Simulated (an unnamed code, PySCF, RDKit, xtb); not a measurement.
**Isomers of InN2H5O, a sample narrowed down**

Which of a sample of isomers of InN2H5O is the most stable in the gas at 298.15 K, and what are its properties? The sample is small against all isomers, and the most stable one of this formula need not be in it. One structure proposed beforehand is put among the starts (marked given), to see whether the search confirms or beats it.

Plan: many cheap relaxations first (GFN2-xTB), then density-functional screening, relaxation at PBE0-D4/def2-SVP, vibrations and a final energy. The numbers are computed, not measured.

2 further runs of the same task are left out: 2 set aside as unsound or not needed.

## 1. Drawing up candidates

Isomers were drawn by moving bonds and hydrogen atoms under normal valences; this is a sample, not all of them. O–O, O–halogen and N–halogen bonds and N–N–N chains are not drawn. That gives 8 candidates.

```tsv
label	SMILES	spin
c068	[NH2][In]([NH2])[OH]	singlet
c383	N[O][InH][NH2]	singlet
c394	N[NH][InH][OH]	singlet
c551	N[N](O)[InH2]	singlet
c711	ON[NH][InH2]	singlet
c778	NO[NH][InH2]	singlet
c956	NN[O][InH2]	singlet
c987	[NH2][InH][NH]O	singlet
```

Candidates are built by distance geometry, with a force field where one applies, in up to four conformers (letters a to d).

## 2. Search with GFN2-xTB

All 27 starts are relaxed the same way. One of them, c778b (drawn by moving bonds, embedded by distance geometry), in full:

The input, start.xyz:

```xyz
9
c778b
In    -0.123648     0.987373     0.952627
N      0.583118    -1.999393     0.630181
N      1.815885    -0.162680     0.553647
O      1.328247    -1.185298    -0.113447
H     -0.454073    -1.981713     0.420483
H      0.811692    -3.047517     0.316810
H      2.296949    -0.491617     1.398304
H     -0.552756     1.595122    -0.686099
H      0.042504     1.705213     2.499484
```

Launch:

```sh
$ xtb start.xyz --gfn 2 --opt
```

Standard output (excerpt; [...] marks lines left out):

```text
* xtb version 6.7.1
[...]
          :  # basis functions                  27          :
[...]
          :  # electrons                        24          :
[...]
          :  Hamiltonian                  GFN2-xTB          :
[...]
          :  net charge                          0          :
          :  unpaired electrons                  0          :
[...]
   *** convergence criteria satisfied after 14 iterations ***
[...]
   *** GEOMETRY OPTIMIZATION CONVERGED AFTER 26 ITERATIONS ***
[...]
   *** convergence criteria satisfied after 3 iterations ***
[...]
         ::                     SUMMARY                     ::
         :::::::::::::::::::::::::::::::::::::::::::::::::::::
         :: total energy             -13.535459039403 Eh    ::
         :: gradient norm              0.000508033380 Eh/a0 ::
         :: HOMO-LUMO gap              3.949431296479 eV    ::
         ::.................................................::
         :: SCC energy               -13.599913937894 Eh    ::
         :: -> isotropic ES            0.029403784662 Eh    ::
         :: -> anisotropic ES         -0.000279332788 Eh    ::
         :: -> anisotropic XC          0.012253198706 Eh    ::
         :: -> dispersion             -0.004438944624 Eh    ::
         :: repulsion energy           0.064454898491 Eh    ::
         :: add. restraining           0.000000000000 Eh    ::
         :: total charge               0.000000000000 e     ::
         :::::::::::::::::::::::::::::::::::::::::::::::::::::
[...]
        12        2.0000           -0.3776163             -10.2755 (HOMO)
        13                         -0.2324773              -6.3260 (LUMO)
[...]
     #   Z          covCN         q      C6AA      α(0)
     1  49 In       3.331     0.182   274.635    31.267
     2   7 N        3.147    -0.187    25.038     7.432
     3   7 N        2.573    -0.222    25.866     7.553
     4   8 O        2.011    -0.165    16.761     5.529
     5   1 H        0.860     0.189     1.162     1.689
     6   1 H        0.859     0.180     1.215     1.727
     7   1 H        0.862     0.149     1.410     1.860
     8   1 H        0.905    -0.055     4.218     3.213
     9   1 H        0.902    -0.071     4.655     3.376
[...]
     #   Z sym  total        # sym  WBO       # sym  WBO       # sym  WBO
 ---------------------------------------------------------------------------
     1  49 In   2.664 --     3 N    0.782     8 H    0.725     9 H    0.713
                             2 N    0.297
     2   7 N    3.265 --     6 H    0.946     5 H    0.944     4 O    0.938
                             1 In   0.297
     3   7 N    3.067 --     4 O    1.040     7 H    0.929     1 In   0.782
                             9 H    0.107
     4   8 O    2.101 --     3 N    1.040     2 N    0.938
     5   1 H    0.964 --     2 N    0.944
     6   1 H    0.968 --     2 N    0.946
     7   1 H    0.978 --     3 N    0.929
     8   1 H    0.997 --     1 In   0.725     9 H    0.146
     9   1 H    0.995 --     1 In   0.713     8 H    0.146     3 N    0.107
 ---------------------------------------------------------------------------
[...]
molecular dipole:
                 x           y           z       tot (Debye)
 q only:       -0.476      -0.635       0.361
   full:       -0.549      -0.944       0.585       3.149
molecular quadrupole (traceless):
[...]
          | TOTAL ENERGY              -13.535459039403 Eh   |
          | GRADIENT NORM               0.000508033380 Eh/α |
          | HOMO-LUMO GAP               3.949431296479 eV   |
           -------------------------------------------------
[...]
```

## 3. Distinct minima at GFN2-xTB

27 of the 27 relaxations converged; 7 ended on a minimum already found. 20 distinct structures remain:

```tsv
label	start	SMILES after	spin	energy (kcal/mol)	note
c068b	drawn	[NH2][In]([NH2])[OH]	singlet	0.0	
c068a	given	[NH2][In]([NH2])[OH]	singlet	0.2	
c394b	drawn	[H][H].[NH][NH].[OH][In] ‡	singlet	16.4	fell apart
c394c	drawn	N[NH][InH][OH]	singlet	21.2	
c394d	drawn	N[NH][InH][OH]	singlet	23.0	
c383d	drawn	N[O][InH][NH2]	singlet	38.4	
c383a	drawn	N[O][InH][NH2]	singlet	42.4	
c383c	drawn	N[O][InH][NH2]	singlet	42.5	
c711b	drawn	[NH][NH][InH2][OH] ‡	singlet	44.2	bonds changed
c987c	drawn	[NH2][InH][NH]O	singlet	46.0	
c956b	drawn	[NH]1[NH2][InH2][O]1 ‡	singlet	46.1	bonds changed
c987a	drawn	[NH2][InH][NH]O	singlet	47.1	
c987d	drawn	[NH2][InH][NH]O	singlet	47.2	
c956c	drawn	NN[O][InH2]	singlet	49.1	
c711c	drawn	[OH][NH][NH][InH2] ‡	singlet	49.3	
c551b	drawn	[NH2][N]([OH])[InH2] ‡	singlet	60.0	
c551a	drawn	N[N](O)[InH2]	singlet	61.4	
c778b	drawn	[NH]1[O][NH2][InH2]1 ‡	singlet	71.7	bonds changed
c778a	drawn	NO[NH][InH2]	singlet	77.8	
c778c	drawn	NO[NH][InH2]	singlet	80.4
```

‡ marks the bonded skeleton alone, with all bonds drawn single: no Lewis structure was assigned that passes a check against the bond lengths.

## 4. Screening with a density functional

A choice of the minima (the low ones first, few conformers of a pattern, up to a cap) and the lowest that fell apart get a single point at r2SCAN-D4/def2-SVP on the tight-binding geometry, and one at HF/STO-3G for comparison. The lowest singlets are also tried as triplets at the same geometry (label ending in t). The first, c068a:

The input, input.yaml:

```yaml
crystal:
  periodic: [false, false, false]
  atoms:
    - {symbol: In, position_ang: [-0.085020, 0.102980, 0.103720]}
    - {symbol: N, position_ang: [0.935950, 0.380060, -1.661710]}
    - {symbol: N, position_ang: [0.339130, -1.131580, 1.687990]}
    - {symbol: O, position_ang: [-1.434440, 1.459820, 0.491210]}
    - {symbol: H, position_ang: [1.521230, -0.421030, -1.871470]}
    - {symbol: H, position_ang: [0.292450, 0.485810, -2.441500]}
    - {symbol: H, position_ang: [0.242880, -2.114200, 1.445200]}
    - {symbol: H, position_ang: [-0.369740, -0.936240, 2.390600]}
    - {symbol: H, position_ang: [-1.442440, 2.174380, -0.144040]}
basis:
  gaussian: {orbitals: def2-SVP}
hamiltonian: {xc: r2scan, dispersion: d4}
scf: {lower_state_search: "off"}
output: {orbitals: {seedname: orbitals}}
```

Launch:

```sh
$ dft run input.yaml --threads 2 --pin off --max-ram 5220MiB --events-out events.jsonl --progress --plain --runs-dir runs
```

Standard output (excerpt; [...] marks lines left out):

```text
Warning: RAYON_NUM_THREADS=2 ignored (pool sized by the plan → 2); use --threads N
Functional definition: r2SCAN
  name "r2SCAN"
[...]
1093 factors; their error is unknown
[...]
mean field -10277.73143545 eV, -377.6996637562 hartree, gradient 4.2e-6 eV, S^2 0.000000; 0 other end points of the search recorded, 0 dependent functions left out
reference -10277.73145095 eV, -377.6996643259 hartree; 24, 24 occupied and 69, 69 virtual orbitals, 1093 factors
Total energy: -10277.76623689 eV, -377.7009426855 hartree
Checks for a lower state left out: stability, starts, cluster_reference, orbital_swaps, neighbouring_geometries, increment
```

Run time: 1.3 s. Hardware: 2 threads of Intel Xeon 6975P-C (Granite Rapids), shared host.

Relative energies in kcal/mol, each column from its lowest structure that stays in one piece:

```tsv
label	SMILES	spin	GFN2-xTB	HF/STO-3G	r2SCAN-D4/def2-SVP
c068a	[NH2][In]([NH2])[OH]	singlet	0.2	0.6	0.0
c068b	[NH2][In]([NH2])[OH]	singlet	0.0	0.0	0.2
c394c	N[NH][InH][OH]	singlet	21.2	38.5	42.0
c394d	N[NH][InH][OH]	singlet	23.0	49.1	42.5
c394b	[H][H].[NH][NH].[OH][In] ‡	singlet	16.4	133.1	53.1
c068at	[NH2][In]([NH2])[OH]	triplet	–	–	87.2
c394ct	N[NH][InH][OH]	triplet	–	–	103.1
```

‡ marks the bonded skeleton alone, with all bonds drawn single: no Lewis structure was assigned that passes a check against the bond lengths.

## 5. Third filter: density-functional geometries

3 candidates are relaxed at PBE0-D4/def2-SVP (chosen among the lowest in one piece). The first, c068a:

The input, input.yaml:

```yaml
crystal:
  periodic: [false, false, false]
  atoms:
    - symbol: In
      position_ang: [-0.085020, 0.102980, 0.103720]
    - symbol: "N"
      position_ang: [0.935950, 0.380060, -1.661710]
    - symbol: "N"
      position_ang: [0.339130, -1.131580, 1.687990]
    - symbol: O
      position_ang: [-1.434440, 1.459820, 0.491210]
    - symbol: H
      position_ang: [1.521230, -0.421030, -1.871470]
    - symbol: H
      position_ang: [0.292450, 0.485810, -2.441500]
    - symbol: H
      position_ang: [0.242880, -2.114200, 1.445200]
    - symbol: H
      position_ang: [-0.369740, -0.936240, 2.390600]
    - symbol: H
      position_ang: [-1.442440, 2.174380, -0.144040]
basis:
  gaussian: {orbitals: def2-SVP}
hamiltonian: {xc: {name: PBE0}, dispersion: d4}
scf: {lower_state_search: "off"}
relax: {f_tol: 0.003}
```

Launch:

```sh
$ dft run input.yaml --threads 2 --pin off --max-ram 5220MiB --events-out events.jsonl --progress --plain --runs-dir runs
```

Standard output (excerpt; [...] marks lines left out):

```text
Warning: RAYON_NUM_THREADS=2 ignored (pool sized by the plan → 2); use --threads N
[...]
Functional definition: PBE0
  name "PBE0"
[...]
1100 factors; integrals over basis functions are off by at most 3.0e-4 eV
[...]
mean field -10272.84122185 eV, -377.5199517210 hartree, gradient 3.7e-6 eV, S^2 0.000000; 0 other end points of the search recorded, 0 dependent functions left out
[...]
reference -10272.84125872 eV, -377.5199530761 hartree; 24, 24 occupied and 69, 69 virtual orbitals, 1100 factors
relax step   1: F+E_penalty+E_count = -10272.96205174 eV  Δ(F+E_penalty+E_count) = +0.000e0 eV  max|allowed force component| = 9.538e-1 eV/Å  Δτ_max = 0.0000 Å  (15 SCF iters, accepted)
[...]
relax step   7: F+E_penalty+E_count = -10273.03892276 eV  Δ(F+E_penalty+E_count) = -4.852e-4 eV  max|allowed force component| = 1.384e-2 eV/Å  Δτ_max = 0.0299 Å  (22 SCF iters, accepted)
[...]
Atom 0 at    -0.126193     0.144960     0.108136 Å, force    -0.000560     0.000003     0.002177 eV/Å
Atom 1 at     0.933259     0.254454    -1.627147 Å, force     0.002732    -0.002472     0.000322 eV/Å
Atom 2 at     0.268494    -1.082032     1.673581 Å, force     0.001691    -0.000109    -0.002144 eV/Å
Atom 3 at    -1.479026     1.566482     0.512752 Å, force     0.001944    -0.001736    -0.000582 eV/Å
Atom 4 at     1.405809    -0.601655    -1.907052 Å, force    -0.000848     0.001834     0.000104 eV/Å
Atom 5 at     0.418262     0.604998    -2.431152 Å, force    -0.001720     0.000227     0.000122 eV/Å
Atom 6 at     0.543819    -2.034447     1.449557 Å, force    -0.000673     0.000835     0.000238 eV/Å
Atom 7 at    -0.469699    -1.116854     2.372326 Å, force    -0.001473     0.000590    -0.000174 eV/Å
Atom 8 at    -1.494725     2.264094    -0.151000 Å, force    -0.001093     0.000830    -0.000063 eV/Å
Dipole moment:    -0.018248    -0.386020    -0.441517 e Å
Checks for a lower state left out: stability, starts, cluster_reference, orbital_swaps, neighbouring_geometries, increment
```

Run time: 9.9 s. Hardware: 2 threads of Intel Xeon 6975P-C (Granite Rapids), shared host.

Energy change by step (eV): 0.0000, -0.0550, -0.0686, -0.0549, -0.0761, -0.0764, -0.0769, -0.0769.

After the run. Bond lengths: In1–N2 2.036 Å, In1–N3 2.028 Å, In1–O4 2.004 Å, N2–H5 1.017 Å, N2–H6 1.017 Å, N3–H7 1.016 Å, N3–H8 1.017 Å, O4–H9 0.963 Å. Angles: N2–In1–N3 126.1°, N2–In1–O4 119.0°, N3–In1–O4 113.9°, In1–N2–H5 115.5°, In1–N2–H6 115.4°, In1–N3–H7 116.7°, In1–N3–H8 114.2°, In1–O4–H9 112.7°, H5–N2–H6 107.9°, H7–N3–H8 108.4°.

## 6. After refinement

```tsv
label	spin	r2SCAN-D4/def2-SVP (kcal/mol)	PBE0-D4/def2-SVP, relaxed (kcal/mol)	time	note
c068b	singlet	0.2	0.0	13 s	same minimum as c068a
c068a	singlet	0.0	0.0	9.9 s	
c394c	singlet	42.0	32.5	19 s
```

c068b: Bond lengths: In1–N2 2.036 Å, In1–N3 2.028 Å, In1–O4 2.004 Å, N2–H5 1.017 Å, N2–H6 1.017 Å, N3–H7 1.017 Å, N3–H8 1.017 Å, O4–H9 0.963 Å. Angles: N2–In1–N3 125.4°, N2–In1–O4 120.2°, N3–In1–O4 114.4°, In1–N2–H5 115.6°, In1–N2–H6 115.0°, In1–N3–H7 116.2°, In1–N3–H8 114.3°, In1–O4–H9 112.8°, H5–N2–H6 107.9°, H7–N3–H8 108.4°.

c068a: Bond lengths: In1–N2 2.036 Å, In1–N3 2.028 Å, In1–O4 2.004 Å, N2–H5 1.017 Å, N2–H6 1.017 Å, N3–H7 1.016 Å, N3–H8 1.017 Å, O4–H9 0.963 Å. Angles: N2–In1–N3 126.1°, N2–In1–O4 119.0°, N3–In1–O4 113.9°, In1–N2–H5 115.5°, In1–N2–H6 115.4°, In1–N3–H7 116.7°, In1–N3–H8 114.2°, In1–O4–H9 112.7°, H5–N2–H6 107.9°, H7–N3–H8 108.4°.

c394c: Bond lengths: In1–N3 2.034 Å, N2–N3 1.399 Å, In1–O4 1.995 Å, N2–H5 1.021 Å, N2–H6 1.021 Å, N3–H7 1.017 Å, In1–H8 1.699 Å, O4–H9 0.972 Å. Angles: In1–N3–N2 114.3°, N3–In1–O4 101.4°, In1–N3–H7 129.5°, N2–N3–H7 116.2°, N3–In1–H8 130.7°, O4–In1–H8 128.0°, N3–N2–H5 111.8°, N3–N2–H6 111.8°, In1–O4–H9 101.9°, H5–N2–H6 107.4°.

## 7. Vibrations and thermal terms

The lowest few in one piece go on as finalists. Harmonic vibrations at PBE0-D4/def2-SVP test each finalist and give the zero-point energy and the thermal terms. The first, c068a:

The input, input.yaml:

```yaml
crystal:
  periodic: [false, false, false]
  atoms:
    - {symbol: In, position_ang: [-0.126193, 0.144960, 0.108136]}
    - {symbol: "N", position_ang: [0.933259, 0.254454, -1.627147]}
    - {symbol: "N", position_ang: [0.268494, -1.082032, 1.673581]}
    - {symbol: O, position_ang: [-1.479026, 1.566482, 0.512752]}
    - {symbol: H, position_ang: [1.405809, -0.601655, -1.907052]}
    - {symbol: H, position_ang: [0.418262, 0.604998, -2.431152]}
    - {symbol: H, position_ang: [0.543819, -2.034447, 1.449557]}
    - {symbol: H, position_ang: [-0.469699, -1.116854, 2.372326]}
    - {symbol: H, position_ang: [-1.494725, 2.264094, -0.151000]}
basis:
  gaussian:
    orbitals: def2-SVP
hamiltonian:
  xc: {name: PBE0}
  dispersion: d4
scf:
  lower_state_search: "off"
phonons: {}
```

Launch:

```sh
$ dft run input.yaml --threads 2 --pin off --max-ram 5220MiB --events-out events.jsonl --progress --plain --runs-dir runs
```

Standard output (excerpt; [...] marks lines left out):

```text
Warning: RAYON_NUM_THREADS=2 ignored (pool sized by the plan → 2); use --threads N
[... 2 set-up lines as earlier in the session ...]
[...]
1101 factors; integrals over basis functions are off by at most 3.2e-4 eV
[...]
mean field -10272.91781477 eV, -377.5227664590 hartree, gradient 3.0e-6 eV, S^2 0.000000; 0 other end points of the search recorded, 0 dependent functions left out
[...]
reference -10272.91785038 eV, -377.5227677676 hartree; 24, 24 occupied and 69, 69 virtual orbitals, 1101 factors
[...]
1101 factors; integrals over basis functions are off by at most 3.2e-4 eV
mean field -10272.91775716 eV, -377.5227643418 hartree, gradient 1.1e-6 eV, S^2 0.000000; 0 other end points of the search recorded, 0 dependent functions left out
[...]
reference -10272.91779277 eV, -377.5227656504 hartree; 24, 24 occupied and 69, 69 virtual orbitals, 1101 factors
[...]
Atom 2 at     0.268494    -1.082032     1.673581 Å, force     0.001502     0.000153    -0.002184 eV/Å
Atom 3 at    -1.479026     1.566482     0.512752 Å, force     0.001962    -0.001760    -0.000522 eV/Å
Atom 4 at     1.405809    -0.601655    -1.907052 Å, force    -0.000853     0.001864     0.000084 eV/Å
Atom 5 at     0.418262     0.604998    -2.431152 Å, force    -0.001728     0.000234     0.000117 eV/Å
Atom 6 at     0.543819    -2.034447     1.449557 Å, force    -0.000673     0.000828     0.000209 eV/Å
Atom 7 at    -0.469699    -1.116854     2.372326 Å, force    -0.001449     0.000588    -0.000196 eV/Å
Atom 8 at    -1.494725     2.264094    -0.151000 Å, force    -0.001088     0.000838    -0.000078 eV/Å
Dipole moment:    -0.018248    -0.386020    -0.441516 e Å
Vibrations: 114.82 128.69 146.01 165.49 233.24 244.19 417.13 440.29 590.25 610.75 625.07 742.61 804.20 812.01 1524.99 1536.85 3566.24 3571.90 3669.59 3677.22 3903.69 cm⁻¹, zero-point energy 1.706348 eV
Checks for a lower state left out: stability, starts, cluster_reference, orbital_swaps, neighbouring_geometries, increment
```

It took 63 s on 2 threads of Intel Xeon 6975P-C (Granite Rapids), shared host.

## 8. Zero-point energy and free-energy terms

At 298.15 K and 1 atm, ideal gas, rigid rotor and harmonic oscillator:

```tsv
label	SMILES	spin	point group	lowest mode (cm⁻¹)	zero-point (kcal/mol)	G − E (kcal/mol)
c068a	[NH2][In]([NH2])[OH]	singlet	C1	115	39.3	18.7
c394c	N[NH][InH][OH]	singlet	Cs	109	39.3	19.8
```

Chiral structures get −RT ln 2 for their mirror image.

## 9. Last filter: a higher level

Single points at CCSD(T)/def2-SVP + MP2/def2-TZVPP - MP2/def2-SVP on the refined geometries decide the order.

c068a, CCSD(T)/def2-SVP:

The input, input.yaml:

```yaml
crystal:
  periodic: [false, false, false]
  atoms:
    - {symbol: In, position_ang: [-0.126193, 0.144960, 0.108136]}
    - {symbol: N, position_ang: [0.933259, 0.254454, -1.627147]}
    - {symbol: N, position_ang: [0.268494, -1.082032, 1.673581]}
    - {symbol: O, position_ang: [-1.479026, 1.566482, 0.512752]}
    - {symbol: H, position_ang: [1.405809, -0.601655, -1.907052]}
    - {symbol: H, position_ang: [0.418262, 0.604998, -2.431152]}
    - {symbol: H, position_ang: [0.543819, -2.034447, 1.449557]}
    - {symbol: H, position_ang: [-0.469699, -1.116854, 2.372326]}
    - {symbol: H, position_ang: [-1.494725, 2.264094, -0.151000]}
basis:
  gaussian:
    orbitals: def2-SVP
magnetization:
  spin_polarized: false
  initial_magnetization: 0
correlation:
  method: ccsd_t
  frozen_orbitals: {O: 1, "N": 1, In: 4, H: 0}
```

Launch:

```sh
$ dft run input.yaml --threads 2 --pin off --max-ram 5220MiB --events-out events.jsonl --progress --plain --runs-dir runs
```

Standard output (excerpt; [...] marks lines left out):

```text
Warning: RAYON_NUM_THREADS=2 ignored (pool sized by the plan → 2); use --threads N
Functional definition: HF
  name "HF"
[...]
1016 factors; integrals over basis functions are off by at most 1.0e-3 eV
[...]
mean field -10224.34066346 eV, -375.7375890750 hartree, gradient 1.9e-6 eV, S^2 0.000000; 0 other end points of the search recorded, 0 dependent functions left out
7 core orbitals not correlated: weight in the atoms' cores, before any rotation towards them, 1.000 or more for the frozen orbitals, at most 0.000 for the correlated occupied ones
reference -10224.34066346 eV, -375.7375890750 hartree; 17, 17 occupied and 69, 69 virtual orbitals, 1016 factors
second order -17.23010525 eV of doubles, -0.00000000 eV of singles
cycle   1  -17.39164409 eV  change   -1.6e-1 eV  update   1.1e-1
[...]
cycle  10  -17.96505372 eV  change   -1.6e-5 eV  update   2.3e-5
perturbative correction -0.48522476 eV, -0.0178316811 hartree
Total energy: -10242.79094194 eV, -376.4156243034 hartree
```

It took 4.5 s on 2 threads of Intel Xeon 6975P-C (Granite Rapids), shared host.

## 10. c068a at MP2/def2-TZVPP

Edit input.yaml of step 9 so:

```diff
@@ -13,9 +13,3 @@
 basis:
-  gaussian:
-    orbitals: def2-SVP
-magnetization:
-  spin_polarized: false
-  initial_magnetization: 0
-correlation:
-  method: ccsd_t
-  frozen_orbitals: {O: 1, "N": 1, In: 4, H: 0}
+  gaussian: {orbitals: def2-TZVPP}
+correlation: {method: mp2, frozen_orbitals: {O: 1, "N": 1, In: 4, H: 0}}
```

Launch:

```sh
$ dft run input.yaml --threads 2 --pin off --max-ram 5220MiB --events-out events.jsonl --progress --plain --runs-dir runs
```

Standard output:

```text
Warning: RAYON_NUM_THREADS=2 ignored (pool sized by the plan → 2); use --threads N
[... 2 set-up lines as earlier in the session ...]
  exchange = exact_x
  correlation = 0
1461 factors; integrals over basis functions are off by at most 9.8e-4 eV
mean field evaluation 1: about -10224.3589 eV, gradient 6.1e1 eV
mean field evaluation 2: about -10224.4127 eV, gradient 6.1e1 eV
mean field evaluation 4: about -10231.1805 eV, gradient 3.5e0 eV
mean field evaluation 8: about -10231.2327 eV, gradient 3.6e-1 eV
mean field evaluation 16: about -10231.2337 eV, gradient 1.4e-6 eV
mean field -10231.23366904 eV, -375.9909023580 hartree, gradient 1.4e-6 eV, S^2 0.000000; 0 other end points of the search recorded, 0 dependent functions left out
7 core orbitals not correlated: weight in the atoms' cores, before any rotation towards them, 1.000 or more for the frozen orbitals, at most 0.000 for the correlated occupied ones
reference -10231.23366904 eV, -375.9909023580 hartree; 17, 17 occupied and 189, 189 virtual orbitals, 1461 factors
second order -26.50193371 eV of doubles, -0.00000000 eV of singles
Total energy: -10257.73560275 eV, -376.9648304581 hartree
```

It took 2.8 s on 2 threads of Intel Xeon 6975P-C (Granite Rapids), shared host.

(Continued in part 2 of 2.)
